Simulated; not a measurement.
# CmMnC2: the cost of one run

Program: an electronic-structure code. Level of theory: DFT PBE+U (U_eff = 4 eV on Cm 5f), scalar-relativistic, plane waves, PAW. These are calculated values, not measurements.

2 further runs of the same task are left out: 1 that didn't finish, 1 set aside as unsound or not needed.

### Step 1. The structure to begin with

Symmetry: Amm2, No. 38, orthorhombic system. Conventional cell: a = 4.144 Å, b = 4.868 Å, c = 6.590 Å, α = 90.00°, β = 90.00°, γ = 90.00°. Cm (site symmetry mm2) has 8 C at 2.92 to 3.00 Å and 6 Mn at 3.28 Å as nearest neighbours. Mn (site symmetry mm2) is surrounded by 4 C at 2.04 to 2.26 Å. C (site symmetry m) has 1 C at 1.51 Å and 1 Mn at 2.04 Å as nearest neighbours.

As a file:

```cif
data_structure
_symmetry_space_group_name_H-M 'Amm2'
_symmetry_Int_Tables_number 38
_cell_length_a 4.1443
_cell_length_b 4.8684
_cell_length_c 6.5903
_cell_angle_alpha 90.000
_cell_angle_beta 90.000
_cell_angle_gamma 90.000
_cell_volume 132.97
loop_
_atom_site_label
_atom_site_type_symbol
_atom_site_symmetry_multiplicity
_atom_site_Wyckoff_symbol
_atom_site_fract_x
_atom_site_fract_y
_atom_site_fract_z
_atom_site_occupancy
Cm1 Cm 2 a 0.00000 0.00000 0.00000 1
Mn1 Mn 2 b 0.50000 0.50000 0.88560 1
C1 C 4 e 0.50000 0.34500 0.20860 1
```

Starting moments: Cm 7.00; Mn 3.50 μB.

### Step 2. A coarse mesh, to find the state of the open shells

The input, input.yaml:

```yaml
crystal:
  lattice:
    - [4.1443248726, 0.0, 0.0]
    - [0.0, 2.434189267, 3.2951393375]
    - [0.0, -2.434189267, 3.2951393375]
  atoms:
    - { symbol: Cm, position: [0.0, 0.0, 0.0], spin: 7.0 }
    - { symbol: Mn, position: [0.5, 0.3856, 0.3856], spin: 3.5 }
    - { symbol: C, position: [0.5, 0.5536, 0.8636] }
    - { symbol: C, position: [0.5, 0.8636, 0.5536] }
basis:
  ecutwfc: 420
  ecutrho_ratio: 4
kpoints:
  mp_grid: { grid: [4, 4, 4] }
hamiltonian:
  xc: pbe
  hubbard: { sites: [{ species: Cm, l: f, u_eff: 4.0 }] }
scf:
  occupations: { method: gaussian, width: 0.05 }
output:
  forces: true
  stress: true
  eigenvalues: true
  populations: true
  hubbard: { sites: [{ species: Cm, l: f }] }
magnetization:
  spin_polarized: true
```

Command:

```sh
$ dft run input.yaml --threads 2 --pin off --max-ram 3072MiB --backend cpu --events-out ev --progress --plain --runs-dir out
```

Q: Estimate wall time and peak memory on 2 threads of Intel Xeon 6975P-C (Granite Rapids), shared host.

About 9 s, with a peak of 0.55 GiB.
